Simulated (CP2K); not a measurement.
# C3H5B (SMILES BCC#C): a first try and a second

Wanted: energy and gradient of C3H5B, AM1.

The calculation is run with CP2K 2026.2.

5 further runs of the same task are left out: 3 that didn't finish, 2 set aside as unsound or not needed.

**1. The molecule**

The species is C3H5B (9 atoms), meant as a singlet with charge 0. SMILES: `BCC#C`. The shape is that of a GFN2-xTB optimisation.

Bond lengths: B1–C2 1.572 Å, C2–C3 1.448 Å, C3–C4 1.197 Å, B1–H5 1.170 Å, B1–H6 1.168 Å, C2–H7 1.097 Å, C2–H8 1.098 Å, C4–H9 1.049 Å. Some angles: B1–C2–C3 115.8°, C2–C3–C4 178.9°, B1–C2–H7 109.9°, B1–C2–H8 108.6°, C3–C2–H7 108.6°, C3–C2–H8 108.5°, C2–B1–H5 118.5°, C2–B1–H6 121.3°, C3–C4–H9 179.3°, H7–C2–H8 104.9°.

**2. The input as first written**

Contents of molecule.inp:

```
&GLOBAL
 PROJECT_NAME molecule
 RUN_TYPE ENERGY_FORCE
 PRINT_LEVEL MEDIUM
&END GLOBAL
&FORCE_EVAL
 METHOD QS
 &DFT
  CHARGE 0
  MULTIPLICITY 1
  ! Quickstep
  &QS
   METHOD AM1
   EPS_DEFAULT 1.0E-10
   &SE
    &COULOMB
     CUTOFF [angstrom] 50
     RC_RANGE [angstrom] 0
    &END COULOMB
    &EXCHANGE
     CUTOFF [angstrom] 50
     RC_RANGE [angstrom] 0
    &END EXCHANGE
   &END SE
  &END QS
  &POISSON
   PERIODIC NONE
   POISSON_SOLVER ANALYTIC
  &END POISSON
  ! self-consistent field
  &SCF
   SCF_GUESS ATOMIC
   EPS_SCF 1.0E-07
   MAX_SCF 36
   &OT ON
    MINIMIZER DIIS
    PRECONDITIONER FULL_SINGLE_INVERSE
   &END OT
   &OUTER_SCF
    EPS_SCF 1.0E-07
    MAX_SCF 2
   &END OUTER_SCF
  &END SCF
  ! extra output
  &PRINT
   &MOMENTS
    PERIODIC F
    REFERENCE COM
    MAX_MOMENT 1
   &END MOMENTS
   &MO_CUBES
    NLUMO 3
    NHOMO -1
    WRITE_CUBE F
   &END MO_CUBES
   &HIRSHFELD OFF
   &END HIRSHFELD
  &END PRINT
 &END DFT
 &SUBSYS
  &CELL
   ABC [angstrom] 12.2 13.6 18.3
   PERIODIC NONE
  &END CELL
  &COORD
   B     -0.696610     1.750019    -2.160033
   C      0.485981    -0.702373    -0.972113
   C      0.298955    -0.915383     1.749301
   C      0.124646    -1.053522     3.999662
   H     -0.496998     2.067115    -4.338830
   H     -1.764683     3.227255    -0.914363
   H      2.481475    -0.856594    -1.510231
   H     -0.424886    -2.357622    -1.827630
   H     -0.007918    -1.158875     5.974237
  &END COORD
  &TOPOLOGY
   &CENTER_COORDINATES
   &END CENTER_COORDINATES
  &END TOPOLOGY
 &END SUBSYS
 ! extra output
 &PRINT
  &FORCES ON
  &END FORCES
 &END PRINT
&END FORCE_EVAL
```

Launch:

```sh
$ OMP_NUM_THREADS=1 cp2k.psmp -i molecule.inp -o molecule.out
```

Standard output:

```text
CP2K| version string:                                       CP2K version 2026.2
 CP2K| Input file name                                              molecule.inp

[... 183 lines left out ...]
  Heat of formation [kcal/mol]:                              1066.58393521772450
[... 30 lines left out ...]
  Total energy [eV]:                                         -476.32566366563532
[... 18 lines left out ...]
  Step     Update method      Time    Convergence         Total energy    Change
[... 19 lines left out ...]
  outer SCF iter =    3 RMS gradient =   0.64E-04 energy =        -17.5046823558
  outer SCF loop FAILED to converge after    3 iterations or  108 steps
[... 5 lines left out ...]
 *  \___/     SCF run NOT converged. To continue the calculation regardless,   *
 *    |             please set the keyword IGNORE_CONVERGENCE_FAILURE.         *
[... 5 lines left out ...]
 ===== Routine Calling Stack =====

            4 scf_env_do_scf
            3 qs_energies
            2 qs_forces
            1 CP2K

Program received signal SIGABRT: Process abort signal.

Backtrace for this error:
#0  0x4b34fe77f957 in ???
#1  0x4b351f034cac in __pthread_kill_implementation
#2  0x4b351efdbfb7 in raise
#3  0x4b351efc5d37 in abort
#4  0x4b34fee52d83 in ???
#5  0x4b34fee54297 in ???
#6  0x4b34ffd299ab in ???
#7  0x4b34ffd33c7b in ???
#8  0x4b34ffba555b in ???
#9  0x4b34fea34d13 in ???
#10  0x4b34fe82a0cf in ???
#11  0x4b34ff10745f in ???
#12  0x4b34ff109d0b in ???
#13  0x4b34fe820db3 in ???
#14  0x4b34fe81ef13 in ???
#15  0x4b351efc6573 in __libc_start_call_main
#16  0x4b351efc6657 in __libc_start_main_impl
#17  0x4b34fe81f06f in ???
#18  0xffffffffffffffff in ???
```

It took 1.1 s on 1 thread of Arm Neoverse V1, shared host.

**3. What went wrong**

The iterations ended before the threshold was met.

The log says `\___/     SCF run NOT converged. To continue the calculation regardless,`. What is wrong: numbers in bohr are read as ångström, which stretches the molecule by 1.89. As the program read them, the closest atoms are 1.98 Å apart, against 1.05 Å in the sound input.

**4. The mended input**

Contents of mol.inp:

```
&GLOBAL
   PROJECT mol
   RUN_TYPE ENERGY_FORCE
   PRINT_LEVEL MEDIUM
&END GLOBAL
&FORCE_EVAL
   METHOD QUICKSTEP
   &DFT
      &QS
         METHOD AM1
         EPS_DEFAULT 1.0E-10
         &SE
            &COULOMB
               CUTOFF [angstrom] 50
               RC_RANGE [angstrom] 0
            &END COULOMB
            &EXCHANGE
               CUTOFF [angstrom] 50
               RC_RANGE [angstrom] 0
            &END EXCHANGE
         &END SE
      &END QS
      &POISSON
         PERIODIC NONE
         POISSON_SOLVER ANALYTIC
      &END POISSON
      &SCF
         SCF_GUESS ATOMIC
         EPS_SCF 1.0E-07
         MAX_SCF 40
         &OT
            MINIMIZER DIIS
            PRECONDITIONER FULL_SINGLE_INVERSE
         &END OT
         &OUTER_SCF
            EPS_SCF 1.0E-07
            MAX_SCF 5
         &END OUTER_SCF
      &END SCF
      &PRINT
         &MOMENTS
            PERIODIC F
            REFERENCE COM
            MAX_MOMENT 1
         &END MOMENTS
         &MO_CUBES
            NLUMO 3
            NHOMO -1
            WRITE_CUBE F
         &END MO_CUBES
         &HIRSHFELD OFF
         &END HIRSHFELD
      &END PRINT
   &END DFT
   &SUBSYS
      &CELL
         ABC 10.2 11 13.5
         PERIODIC NONE
      &END CELL
      &COORD
         B      4.541715     6.195975     5.174250
         C      5.167515     4.898225     5.802870
         C      5.068545     4.785505     7.242980
         C      4.976305     4.712405     8.433820
         H      4.647345     6.363775     4.021280
         H      3.976515     6.977695     5.833430
         H      6.223485     4.816615     5.518110
         H      4.685505     4.022305     5.350150
         H      4.906155     4.656655     9.478720
      &END COORD
   &END SUBSYS
   &PRINT
      &FORCES ON
      &END FORCES
   &END PRINT
&END FORCE_EVAL
```

Launch:

```sh
$ OMP_NUM_THREADS=1 cp2k.psmp -i mol.inp -o mol.out
```

Standard output:

```text
CP2K| version string:                                       CP2K version 2026.2
[...]
 GLOBAL| Method name                                                        CP2K
[...]
 GLOBAL| Run type                                                   ENERGY_FORCE
[...]
                             - Atoms:                                          9
[...]
                             - Spherical basis functions:                     21
[...]
 Number of electrons:                                                         20
[...]
     1 OT DIIS     0.80E-01    0.0     0.32438672       -14.3834672661 -1.44E+01
[...]
    20 OT DIIS     0.80E-01    0.0     0.00000007       -19.1021961054 -1.26E-12
  *** SCF run converged in    20 steps ***
  Core-core repulsion energy [eV]:                           1044.81219587283817
  Core Hamiltonian energy [eV]:                              -780.48773777938140
  Two-electron integral energy [eV]:                        -1568.24329764263234
  Electronic energy [eV]:                                   -1564.60938660069769
  Total energy [eV]:                                         -519.79719072785940
  Atomic reference energy [eV]:                               522.55954593843421
  Heat of formation [kcal/mol]:                                63.70142950920800
[...]
 SE_DIPOLE| Moment [Debye]         -0.15852028       0.21481927       0.47162645
 SE_DIPOLE| Derivative [a.u.]       0.00000000       0.00000000       0.00000000
 *** WARNING in qs_scf_post_se.F:140 :: Printing of MO cube files not ***
 *** implemented for Semi-Empirical method.                           ***
 ENERGY| Total FORCE_EVAL ( QS ) energy [hartree]            -19.102196105422429
 FORCES| Atomic forces [hartree/bohr]
 FORCES|   Atom     x               y               z               |f|
 FORCES|      1  1.42828290E-02 -2.91597135E-02  1.52408722E-02   3.58688205E-02
 FORCES|      2 -1.21281728E-02  1.67571015E-02  2.32761339E-02   3.11395477E-02
 FORCES|      3 -1.92494719E-03  7.01198520E-03 -1.67346212E-02   1.82461203E-02
 FORCES|      4  1.45352378E-03  7.52060211E-04 -8.88544625E-03   9.03490349E-03
 FORCES|      5  2.69986805E-03 -2.34978783E-04 -1.51571651E-02   1.53975373E-02
 FORCES|      6 -6.94787353E-03  9.03729568E-03  1.00363381E-02   1.51879473E-02
 FORCES|      7  1.65188860E-02  6.40839137E-03 -6.49157198E-03   1.88701241E-02
 FORCES|      8 -1.31586835E-02 -9.34510552E-03 -9.74916342E-03   1.88554538E-02
 FORCES|      9 -7.95429748E-04 -1.22703609E-03  8.46462377E-03   8.59000475E-03
 FORCES| Sum    -3.81639165E-17 -2.77555756E-17  4.09394740E-16
 FORCES| Total atomic force                                       4.12105460E-16
[...]
```

Run time: 0.67 s. Hardware: 1 thread of Arm Neoverse V1, shared host.

**5. What came out**

Level: AM1.

| quantity | value |
| --- | --- |
| total energy | -19.10220 Eh |
| dipole moment | 0.54 D |
| heat of formation at this unrelaxed shape | 63.7 kcal/mol |
| largest force on an atom | 1.844 eV/Å |

**Reading.** The largest force is 1.84 eV/Å: the shape isn't a stationary point for this species at this level.
